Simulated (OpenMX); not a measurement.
**TePt in OpenMX: the effect of dispersion**

TePt:

```xyz
2
Lattice="3.9549 0.0000 0.0000 -1.9774 3.4250 0.0000 0.0000 0.0000 3.8598" Properties=species:S:1:pos:R:3 pbc="T T T"
Pt    0.0000    0.0000    0.0000
Te    1.9774    1.1417    1.9299
```

Measurements of this composition are mostly on another form, of space group No. 166.

Alike in all runs:

| Quantity | Value |
| --- | --- |
| Program | OpenMX 3.8.5 |
| Task | single point |
| Functional | PBE |
| Potentials or basis | OpenMX 2013 PBE set, Pt7.0-s3p2d2f1, Te7.0-s3p2d2f1, grid cutoff 500 Ry |
| k mesh | 7 × 7 × 5 |
| Occupations | fermi-dirac, width 0.05 eV |
| Spin | no spin polarisation |

```csv
dispersion,pressure (GPa)
none,-10.4
D3,-9.8
D3(BJ),-10.6
D4,?
```

Question: What does the run with dispersion D4 give?

Answer: Pressure -13.6 GPa.

Run times: 4 timed runs behind this (inputs of 2 atoms) took 2.6 to 2.8 min of wall time each, on one thread of Intel Xeon Platinum 8488C (Sapphire Rapids). The hosts were shared with other jobs.
